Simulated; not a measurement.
# LiNiH2: a trial structure relaxed, part 2 of 2

Aim: relax LiNiH2 from this start, NiCN2 type (P6_3/mmc, No. 194), and see where it ends.

DFT PBE, scalar-relativistic, plane waves, PAW. Earlier steps stand in the parts before.

### 4 Full relaxation (candidate A)

The input, input.yaml:

```yaml
crystal:
  lattice:
    - [2.7141389482, 0.0, 0.0]
    - [-1.3570694741, 2.3505132785, 0.0]
    - [0.0, 0.0, 9.8264378644]
  atoms:
    - { symbol: Li, position: [0.6666666667, 0.3333333333, 0.25] }
    - { symbol: Li, position: [0.3333333333, 0.6666666667, 0.75] }
    - { symbol: Ni, position: [0.0, 0.0, 0.5] }
    - { symbol: Ni, position: [0.0, 0.0, 0.0] }
    - { symbol: H, position: [0.6666666667, 0.3333333333, 0.4274095066] }
    - { symbol: H, position: [0.3333333333, 0.6666666667, 0.9274095066] }
    - { symbol: H, position: [0.6666666667, 0.3333333333, 0.0725904934] }
    - { symbol: H, position: [0.3333333333, 0.6666666667, 0.5725904934] }
basis:
  ecutwfc: 420
kpoints:
  mp_grid: { grid: [18, 18, 4] }
hamiltonian:
  xc: pbe
scf:
  occupations: { method: gaussian, width: 0.1 }
output:
  forces: true
  stress: true
  eigenvalues: true
relax:
  adjacent_minimum: "off"
  f_tol: 0.01
  max_steps: 80
  cell: { stress_tol: 0.05 }
```

Run with:

```console
> dft run input.yaml --threads 1 --pin off --max-ram 2560MiB --backend cpu --events-out ev --progress --plain --runs-dir out
```

Log:

```text
Warning: RAYON_NUM_THREADS=1 ignored (pool sized by the plan → 1); use --threads N
Engine: dft, aarch64-unknown-linux-gnu
Pseudopotentials: kind: paw
Pseudopotential: Li, paw, valence charge 3, recommended cutoff 420 eV (normal), Li.paw
Pseudopotential: Ni, paw, valence charge 18, recommended cutoff 420 eV (normal), Ni.paw
Pseudopotential: H, paw, valence charge 1, recommended cutoff 420 eV (normal), H.paw
Functional definition: PBE
  parameter kappa = 0.804
  parameter beta = 0.06672455060314922
  exchange = pbe_x(kappa = kappa, mu = beta*pi^2/3)
  correlation = pbe_c(beta = beta)
Crystal: 8 atoms, lattice volume = 62.689 Å³
Basis set: ecut = 420 eV, 1239 PW (Γ), exchange–correlation on 40×40×144 points (8 copies of the dense FFT grid, shifted against one another)
Bands: 31, of which v1, the nominal top of the filled ones, is band 23 counted from 1 (22 counted from 0)
Symmetry: 24 space group operations
Space group: P63/mmc (ITA 194), of the structure as read, at distance tolerance 4.0e-5 Å
k-points: 111 of 1296
Non-local potential: Li, projectors of the file, l = 0: 3, l = 1: 2, l = 2: 1
Non-local potential: Ni, projectors of the file, l = 0: 3, l = 1: 2, l = 2: 3, l = 3: 1
Non-local potential: H, projectors of the file, l = 0: 2, l = 1: 1
PAW form: soft (Blöchl's): semilocal exchange-correlation on the pseudo side does not see the compensation charge
PAW one-centre angular grid: Li, 110 points (default); XC on 64 Gauss nodes
PAW one-centre angular grid: Ni, 590 points (default); XC on 64 Gauss nodes
PAW one-centre angular grid: H, 110 points (default); XC on 64 Gauss nodes
Initial density: superposition of atomic densities (neutral atoms: chi_scale 0, normalization atom), corrected by the library's trained network
Initial wavefunctions: pseudopotential atomic-orbital guess
Functional: x = pbe(κ = 0.804, μ = 0.2195149727645171), c = pbe(β = 0.06672455060314922)
SCF iter   1: F=—  HF=-12152.995305 eV  |F-HF|=—  |Δ(HF+E_count)|=         —  Δρ=2.01e-2  dr2=2.72e-1  ethr=1.77e-3  ⟨swp⟩=5.5  Hψ=12895  notcnv=0  defer=105
preconditioner: auto → none  [insulator: Δε(μ)=0.107 eV  Ē_g=8.841 eV  σ=0.100 eV  W_gap=0.53  n_scr=8 (ndim 8)  ℏωp=23.9 eV  f_vac=0.000  D(μ)=1.01/eV (n_scr^D=4)  ε∞_Penn≈8.3]
SCF iter   2: F=—  HF=-12152.964530 eV  |F-HF|=—  |Δ(HF+E_count)|=   3.08e-2  Δρ=3.91e-3  dr2=9.23e-3  ethr=5.91e-4  ⟨swp⟩=2.0  Hψ=4872  notcnv=0  defer=256
SCF iter   3: F=—  HF=-12152.963596 eV  |F-HF|=—  |Δ(HF+E_count)|=   9.34e-4  Δρ=7.74e-4  dr2=1.81e-4  ethr=2.01e-5  ⟨swp⟩=1.0  Hψ=3176  notcnv=0  defer=256
SCF iter   4: F=—  HF=-12152.963625 eV  |F-HF|=—  |Δ(HF+E_count)|=   2.88e-5  Δρ=1.14e-4  dr2=1.37e-5  ethr=3.94e-7  ⟨swp⟩=2.0  Hψ=5220  notcnv=0  defer=256
SCF iter   5: F=—  HF=-12152.963688 eV  |F-HF|=—  |Δ(HF+E_count)|=   6.32e-5  Δρ=4.59e-5  dr2=5.42e-7  ethr=2.98e-8  ⟨swp⟩=2.1  Hψ=5028  notcnv=0  defer=256
SCF iter   6: F=-12152.963688 eV  HF=-12152.963688 eV  |F-HF|=2.55e-8  |Δ(HF+E_count)|=   4.68e-7  Δρ=9.89e-6  dr2=5.60e-8  ethr=2.17e-10  ⟨swp⟩=8.9  Hψ=16595  notcnv=0
SCF 1 converged in 6 iterations: F = -12152.963688 eV  dr2 = 5.60e-8
relax step   1: F+E_penalty+E_count = -12152.96368815 eV  Δ(F+E_penalty+E_count) = +0.000e0 eV  max|allowed force component| = 7.910e-2 eV/Å  Δτ_max = 0.0000 Å  P = +0.529 GPa  Ω = 62.689 Å³  (6 SCF iters, dr2 threshold 1.00e-7 eV, accepted)
Crystal: 8 atoms, lattice volume = 62.969 Å³
Initial density: handed on by an earlier stage of this run
Initial wavefunctions: those handed on with the density
iter 1 solved again at ethr=5.90e-6 eV; its pass at ethr=3.10e-3 eV (dr2=2.72e-3 eV) is discarded
SCF iter   1: F=—  HF=-12152.972231 eV  |F-HF|=—  |Δ(HF+E_count)|=         —  Δρ=2.54e-3  dr2=2.89e-3  ethr=5.90e-6  ⟨swp⟩=2.0  Hψ=18792  notcnv=0
preconditioner: auto → none  [metal: Δε(μ)=0.035 eV  Ē_g=8.715 eV  σ=0.100 eV  W_gap=0.19  n_scr=8 (ndim 8)  ℏωp=23.9 eV  f_vac=0.000  D(μ)=1.33/eV (n_scr^D=6)]
SCF iter   2: F=—  HF=-12152.971893 eV  |F-HF|=—  |Δ(HF+E_count)|=   3.38e-4  Δρ=8.71e-4  dr2=2.48e-4  ethr=5.90e-6  ⟨swp⟩=1.0  Hψ=3441  notcnv=0
SCF iter   3: F=—  HF=-12152.971964 eV  |F-HF|=—  |Δ(HF+E_count)|=   7.14e-5  Δρ=1.35e-4  dr2=3.76e-6  ethr=5.39e-7  ⟨swp⟩=1.2  Hψ=3589  notcnv=0
iter 4 did not close the SCF: its close was put off for the readings that it lacked (scf_convergence_deferred on its scf_iter line)
SCF iter   4: F=-12152.971966 eV  HF=-12152.971966 eV  |F-HF|=2.92e-7  |Δ(HF+E_count)|=   2.30e-6  Δρ=3.91e-5  dr2=4.29e-7  ethr=8.18e-9  ⟨swp⟩=2.1  Hψ=5311  notcnv=0
iter 5 did not close the SCF: its close was put off for the readings that it lacked (scf_convergence_deferred on its scf_iter line)
SCF iter   5: F=-12152.971966 eV  HF=-12152.971966 eV  |F-HF|=8.06e-9  |Δ(HF+E_count)|=   3.39e-8  Δρ=7.55e-6  dr2=1.12e-8  ethr=9.33e-10  ⟨swp⟩=2.0  Hψ=4839  notcnv=0
SCF iter   6: F=-12152.971966 eV  HF=-12152.971966 eV  |F-HF|=8.37e-11  |Δ(HF+E_count)|=   1.19e-8  Δρ=8.19e-7  dr2=2.54e-10  ethr=2.43e-11  ⟨swp⟩=1.7  Hψ=9981  notcnv=0
SCF 2 converged in 6 iterations: F = -12152.971966 eV  dr2 = 2.54e-10
relax step   2: F+E_penalty+E_count = -12152.97196629 eV  Δ(F+E_penalty+E_count) = -8.278e-3 eV  max|allowed force component| = 2.358e-2 eV/Å  Δτ_max = 0.0173 Å  P = +0.198 GPa  Ω = 62.969 Å³  energy of the carried Pulay correction = -2.871e-4 eV  (6 SCF iters, dr2 threshold 8.00e-7 eV, accepted)
Crystal: 8 atoms, lattice volume = 63.133 Å³
iter 1 solved again at ethr=6.24e-7 eV; its pass at ethr=3.10e-3 eV (dr2=2.87e-4 eV) is discarded
SCF iter   1: F=—  HF=-12152.972200 eV  |F-HF|=—  |Δ(HF+E_count)|=         —  Δρ=7.73e-4  dr2=2.46e-4  ethr=6.24e-7  ⟨swp⟩=2.0  Hψ=16061  notcnv=0
preconditioner: auto → none  [metal: Δε(μ)=0.030 eV  Ē_g=8.695 eV  σ=0.100 eV  W_gap=0.17  n_scr=8 (ndim 8)  ℏωp=23.8 eV  f_vac=0.000  D(μ)=1.30/eV (n_scr^D=4)]
SCF iter   2: F=—  HF=-12152.972172 eV  |F-HF|=—  |Δ(HF+E_count)|=   2.88e-5  Δρ=2.72e-4  dr2=2.50e-5  ethr=5.34e-7  ⟨swp⟩=1.0  Hψ=3441  notcnv=0
SCF iter   3: F=—  HF=-12152.972250 eV  |F-HF|=—  |Δ(HF+E_count)|=   7.83e-5  Δρ=3.77e-5  dr2=4.02e-7  ethr=5.44e-8  ⟨swp⟩=1.6  Hψ=3588  notcnv=0
iter 4 did not close the SCF: its close was put off for the readings that it lacked (scf_convergence_deferred on its scf_iter line)
SCF iter   4: F=-12152.972250 eV  HF=-12152.972250 eV  |F-HF|=2.83e-9  |Δ(HF+E_count)|=   6.58e-8  Δρ=5.13e-6  dr2=5.74e-9  ethr=8.73e-10  ⟨swp⟩=2.1  Hψ=4965  notcnv=0
iter 5 did not close the SCF: its close was put off for the readings that it lacked (scf_convergence_deferred on its scf_iter line)
SCF iter   5: F=-12152.972250 eV  HF=-12152.972250 eV  |F-HF|=8.49e-10  |Δ(HF+E_count)|=   4.44e-9  Δρ=1.61e-6  dr2=8.99e-10  ethr=1.25e-11  ⟨swp⟩=2.0  Hψ=5706  notcnv=0
SCF iter   6: F=-12152.972250 eV  HF=-12152.972250 eV  |F-HF|=0.00e0  |Δ(HF+E_count)|=  1.16e-10  Δρ=3.61e-7  dr2=4.52e-11  ethr=1.95e-12  ⟨swp⟩=1.7  Hψ=9517  notcnv=0
SCF 3 converged in 6 iterations: F = -12152.972250 eV  dr2 = 4.52e-11
relax step   3: F+E_penalty+E_count = -12152.97225009 eV  Δ(F+E_penalty+E_count) = -2.838e-4 eV  max|allowed force component| = 2.783e-3 eV/Å  Δτ_max = 0.0055 Å  P = +0.026 GPa  Ω = 63.133 Å³  energy of the carried Pulay correction = -4.547e-4 eV  (6 SCF iters, dr2 threshold 1.83e-7 eV, accepted)
Crystal: 8 atoms, lattice volume = 63.164 Å³
iter 1 solved again at ethr=8.50e-9 eV; its pass at ethr=3.10e-3 eV (dr2=3.91e-6 eV) is discarded
SCF iter   1: F=—  HF=-12152.972141 eV  |F-HF|=—  |Δ(HF+E_count)|=         —  Δρ=8.06e-5  dr2=3.16e-6  ethr=8.50e-9  ⟨swp⟩=2.0  Hψ=15423  notcnv=0
preconditioner: auto → none  [metal: Δε(μ)=0.027 eV  Ē_g=8.690 eV  σ=0.100 eV  W_gap=0.15  n_scr=8 (ndim 8)  ℏωp=23.8 eV  f_vac=0.000  D(μ)=1.31/eV (n_scr^D=4)]
SCF iter   2: F=—  HF=-12152.972227 eV  |F-HF|=—  |Δ(HF+E_count)|=   8.57e-5  Δρ=3.22e-5  dr2=4.88e-7  ethr=6.87e-9  ⟨swp⟩=2.0  Hψ=4553  notcnv=0
iter 3 did not close the SCF: its close was put off for the readings that it lacked (scf_convergence_deferred on its scf_iter line)
SCF iter   3: F=-12152.972227 eV  HF=-12152.972227 eV  |F-HF|=4.59e-9  |Δ(HF+E_count)|=   1.40e-7  Δρ=3.98e-6  dr2=4.47e-9  ethr=1.06e-9  ⟨swp⟩=2.0  Hψ=3816  notcnv=0
iter 4 did not close the SCF: its close was put off for the readings that it lacked (scf_convergence_deferred on its scf_iter line)
SCF iter   4: F=-12152.972227 eV  HF=-12152.972227 eV  |F-HF|=2.87e-10  |Δ(HF+E_count)|=  7.24e-10  Δρ=1.25e-6  dr2=4.69e-10  ethr=9.72e-12  ⟨swp⟩=2.0  Hψ=5869  notcnv=0
iter 5 did not close the SCF: its close was put off for the readings that it lacked (scf_convergence_deferred on its scf_iter line)
SCF iter   5: F=-12152.972227 eV  HF=-12152.972227 eV  |F-HF|=1.82e-11  |Δ(HF+E_count)|=  2.55e-11  Δρ=2.98e-7  dr2=1.85e-11  ethr=1.02e-12  ⟨swp⟩=2.0  Hψ=4785  notcnv=0
SCF iter   6: F=-12152.972227 eV  HF=-12152.972227 eV  |F-HF|=7.28e-12  |Δ(HF+E_count)|=  3.27e-11  Δρ=5.03e-8  dr2=8.37e-13  ethr=1.00e-12  ⟨swp⟩=1.6  Hψ=7468  notcnv=0
SCF 4 converged in 6 iterations: F = -12152.972227 eV  dr2 = 8.37e-13
relax step   4: F+E_penalty+E_count = -12152.97222659 eV  Δ(F+E_penalty+E_count) = +2.350e-5 eV  max|allowed force component| = 5.265e-6 eV/Å  Δτ_max = 0.0005 Å  P = -0.000 GPa  Ω = 63.164 Å³  energy of the carried Pulay correction = -4.865e-4 eV  (6 SCF iters, dr2 threshold 1.23e-8 eV, accepted)
Initial wavefunctions: pseudopotential atomic-orbital guess (no wavefunctions were taken with the density)
iter 1 solved again at ethr=3.71e-8 eV; its pass at ethr=3.10e-3 eV (dr2=1.71e-5 eV) is discarded
SCF iter   1: F=—  HF=-12152.972363 eV  |F-HF|=—  |Δ(HF+E_count)|=         —  Δρ=2.80e-4  dr2=1.13e-6  ethr=3.71e-8  ⟨swp⟩=3.0  Hψ=22827  notcnv=0
preconditioner: auto → none  [metal: Δε(μ)=0.027 eV  Ē_g=8.689 eV  σ=0.100 eV  W_gap=0.15  n_scr=8 (ndim 8)  ℏωp=23.8 eV  f_vac=0.000  D(μ)=1.31/eV (n_scr^D=4)]
SCF iter   2: F=—  HF=-12152.972705 eV  |F-HF|=—  |Δ(HF+E_count)|=   3.42e-4  Δρ=1.40e-4  dr2=2.84e-7  ethr=2.47e-9  ⟨swp⟩=2.0  Hψ=4820  notcnv=0
SCF iter   3: F=—  HF=-12152.972789 eV  |F-HF|=—  |Δ(HF+E_count)|=   8.42e-5  Δρ=7.12e-6  dr2=8.86e-9  ethr=6.17e-10  ⟨swp⟩=2.0  Hψ=4294  notcnv=0
SCF iter   4: F=—  HF=-12152.972789 eV  |F-HF|=—  |Δ(HF+E_count)|=   1.93e-7  Δρ=9.94e-7  dr2=3.62e-10  ethr=1.93e-11  ⟨swp⟩=2.3  Hψ=5094  notcnv=0
iter 5 did not close the SCF: its close was put off for the readings that it lacked (scf_convergence_deferred on its scf_iter line)
SCF iter   5: F=-12152.972789 eV  HF=-12152.972789 eV  |F-HF|=6.55e-11  |Δ(HF+E_count)|=  1.67e-10  Δρ=3.28e-7  dr2=4.57e-11  ethr=1.00e-12  ⟨swp⟩=2.4  Hψ=5412  notcnv=0
SCF iter   6: F=-12152.972789 eV  HF=-12152.972789 eV  |F-HF|=9.09e-12  |Δ(HF+E_count)|=  8.37e-11  Δρ=7.96e-8  dr2=1.26e-12  ethr=1.00e-12  ⟨swp⟩=3.1  Hψ=10945  notcnv=0
SCF 5 converged in 6 iterations: F = -12152.972789 eV  dr2 = 1.26e-12
relax step   5: F+E_penalty+E_count = -12152.97278950 eV  Δ(F+E_penalty+E_count) = -5.629e-4 eV  max|allowed force component| = 3.151e-5 eV/Å  Δτ_max = 0.0000 Å  P = +0.005 GPa  Ω = 63.164 Å³  stress off target by 1.43e-2 GPa  SCF on the basis re-selected at this cell (its energy is not comparable with the rows above)  (6 SCF iters)
basis re-selected at this cell: Δ(F+E_penalty+E_count) = -5.629e-4 eV, ΔP = +0.006 GPa vs the last step (what re-selecting the basis moved, of the pressure what is left beyond the Pulay correction that the steps carried, after the strain that the cell walked since its last selection, with what the two solves' SCF thresholds leave and, on support functions, any second-order correction that the steps lacked; it is no measure of the basis error at this ecutwfc). This SCF's stress stands 1.43e-2 GPa from its target on what of the cell is left free (relax.cell.stress_tol is 5.00e-2 GPa) and its largest allowed force component is 3.15e-5 eV/Å (relax.f_tol is 1.00e-2 eV/Å): within both
SCF converged after 6 iterations
Free energy (F): -12152.972789 eV
Harris-Foulkes:  -12152.972789 eV  (|F-HF|=9.09e-12)
Internal energy: -12152.966257 eV  (E = F + TS)
E sigma→0 (E₀):  -12152.969523 eV
Entropy (-TS):   -0.006533 eV (-0.817 meV/atom)
Fermi energy:    8.261080 eV
--- Per-component energies (eV) ---
  E_band       = -1078.559243
  E_kinetic    = 668.024603
  E_local      = -10969.636223  (includes V_loc(G=0)·N_el)
  E_nonlocal   = 1219.581300
  E_hartree    = 4695.632255
  E_xc         = -227.486609
  E_vxc        = -293.642951  (∫ρ·V_xc dr)
  E_paw        = -3312.112941  (= ΣΔE_a)
  E_vpaw       = -1094.146992  (= ΣTr[D̂ρ^β])
  E_aug_tail   = -0.003424  (compensation charges beyond the density's cutoff)
  E_ewald      = -4226.965218
  E_smearing   = -0.006533  (= −TS)
  E_closure    = -0.000000  (closes the sum)
  Σ components = -12152.972789   (vs F -12152.972789, Δ=0.00e0)
--- Forces (eV/Å), atoms counted from 1 ---
  atom   1  Li     0.00000000     0.00000000     0.00000000
  atom   2  Li     0.00000000    -0.00000000    -0.00000000
  atom   3  Ni     0.00000000    -0.00000000     0.00000000
  atom   4  Ni    -0.00000000     0.00000000    -0.00000000
  atom   5  H      0.00000000     0.00000000     0.00003151
  atom   6  H     -0.00000000    -0.00000000     0.00003151
  atom   7  H      0.00000000     0.00000000    -0.00003151
  atom   8  H      0.00000000    -0.00000000    -0.00003151
  max |Σ_I F_I| component: 1.13e-17 eV/Å
--- Stress (GPa, compression-positive) ---
        0.014333       0.000000       0.000000
        0.000000       0.014333       0.000000
        0.000000       0.000000      -0.012623
  P = ⅓ Tr σ = 0.0053 GPa (0.053 kbar)
--- Band table (eV; the first three rows and the last of 111) ---
  k-point 0: bands = ["-95.2201", "-95.2201", "-55.6530", "-55.6530", "-55.6530", "-55.6530", "-55.5426", "-55.5426", "-38.4065", "-38.4064", "-2.6726", "-2.6255", "2.3661", "2.9991", "4.9489", "5.5382", "5.7565", "5.7565", "5.7582", "5.7582", "6.7706", "6.7706", "6.7740", "6.7740", "10.0084", "11.3679", "14.9661", "16.9304", "21.3610", "23.6768", "23.8615"]
  k-point 1: bands = ["-95.2201", "-95.2201", "-55.6530", "-55.6530", "-55.6530", "-55.6530", "-55.5426", "-55.5426", "-38.4065", "-38.4064", "-2.6660", "-2.6325", "2.4414", "2.8814", "5.0640", "5.4731", "5.7568", "5.7568", "5.7580", "5.7580", "6.7711", "6.7711", "6.7735", "6.7735", "10.1500", "11.0800", "15.3629", "16.7293", "21.4242", "22.5858", "23.9001"]
  k-point 2: bands = ["-95.2201", "-95.2201", "-55.6530", "-55.6530", "-55.6530", "-55.6530", "-55.5426", "-55.5426", "-38.4064", "-38.4064", "-2.6495", "-2.6495", "2.6416", "2.6416", "5.2919", "5.2919", "5.7574", "5.7574", "5.7574", "5.7574", "6.7723", "6.7723", "6.7723", "6.7723", "10.5504", "10.5504", "16.1348", "16.1348", "21.7568", "21.7568", "23.9942"]
  k-point 110: bands = ["-95.2129", "-95.2129", "-55.6980", "-55.6980", "-55.6980", "-55.6980", "-55.5335", "-55.5335", "-38.3599", "-38.3599", "2.0832", "2.0832", "2.1842", "2.1842", "5.6286", "5.6286", "5.7466", "5.7466", "6.3732", "6.3732", "8.6721", "8.6721", "8.8580", "8.8580", "9.9770", "9.9770", "11.5105", "11.5105", "12.9288", "12.9288", "15.5180"]
--- Relaxed structure (4 steps of the walk, 4 accepted, 1 SCFs on fresh bases) ---
  F+E_penalty+E_count = -12152.97278950 eV   max|allowed force component| = 3.151e-5 eV/Å   (the final SCF, on the basis selected at the relaxed cell)
  cell:  # Å, volume = 63.1640 Å³
    - [2.7363968093514504, 0.0, 0.0]
    - [-1.3681984046757252, 2.36978915173304, 0.0]
    - [0.0, 0.0, 9.740484831480485]
  atoms:
    - { symbol: Li, position: [0.6666666666666666, 0.3333333333333333, 0.25] }
    - { symbol: Li, position: [0.3333333333333333, 0.6666666666666666, 0.75] }
    - { symbol: Ni, position: [-3.0899968076676407e-34, -1.0012691459489302e-34, 0.5] }
    - { symbol: Ni, position: [-2.84886233103947e-34, -1.2359832771250247e-34, -1.1723117004985888e-20] }
    - { symbol: H, position: [0.6666666666666666, 0.3333333333333333, 0.4297718176050723] }
    - { symbol: H, position: [0.3333333333333333, 0.6666666666666666, 0.9297718176050725] }
    - { symbol: H, position: [0.6666666666666666, 0.3333333333333333, 0.07022818239492756] }
    - { symbol: H, position: [0.3333333333333333, 0.6666666666666666, 0.5702281823949277] }
```

Wall time 55 s (1 thread of Arm Neoverse V1, shared host); peak memory 0.46 GiB.

The steps of the relaxation:

| step | energy from step 1 (eV/cell) | largest force component (eV/Å) | pressure (GPa) | volume (Å³) |
| --- | --- | --- | --- | --- |
| 1 | 0.0000 | 0.0791 | 0.53 | 62.69 |
| 2 | -0.0083 | 0.0236 | 0.20 | 62.97 |
| 3 | -0.0086 | 0.0028 | 0.03 | 63.13 |
| 4 | -0.0085 | 0.0000 | 0.00 | 63.16 |
| 5 | -0.0091 | 0.0000 | 0.01 | 63.16 |

Step 1 is the start. Step 5 repeats the geometry before it on a plane-wave basis chosen anew for that cell, so its energy need not be comparable with the rows above.

|  | before | after | change |
| --- | --- | --- | --- |
| a (Å) | 2.714 | 2.736 | +0.8 % |
| b (Å) | 2.714 | 2.736 | +0.8 % |
| c (Å) | 9.826 | 9.740 | -0.9 % |
| volume (Å³/atom) | 7.84 | 7.90 | +0.8 % |
| shortest distance (Å) | 1.722 | 1.722 | 0.0 % |
| space group (0.01 Å) | P6_3/mmc | P6_3/mmc | same |

Forces and stress were held to the start's 24 operations: a distortion of lower symmetry was not tested.

### 5 Ranking

The summary covers parts 1 to 2.

Formation energies count from the elements, computed with the same settings in runs not shown here.

Rows marked E are candidates relaxed earlier by the same steps.

```
candidate                           start  space group at the end  atoms  volume (Å³/atom)  energy above the lowest (meV/atom)  gap on the mesh (eV)  formation energy (eV/atom)
       E1       KCuO2 type (Cmcm, No. 63)                    Cmcm      8              8.41                                 0.0                  0.00                      -0.184
        A  NiCN2 type (P6_3/mmc, No. 194)                P6_3/mmc      8              7.90                               101.0                  0.00                      -0.083
```

**Reading.** The lowest is E1, in Cmcm; A follows 101 meV/atom higher. Other structures, not tried here, may lie lower. With -0.18 eV/atom the lowest lies under the elements, which doesn't yet make it stable against other compounds of them. A spin-polarised run here lost its starting moments, which speaks against magnetism, though one start doesn't rule it out.
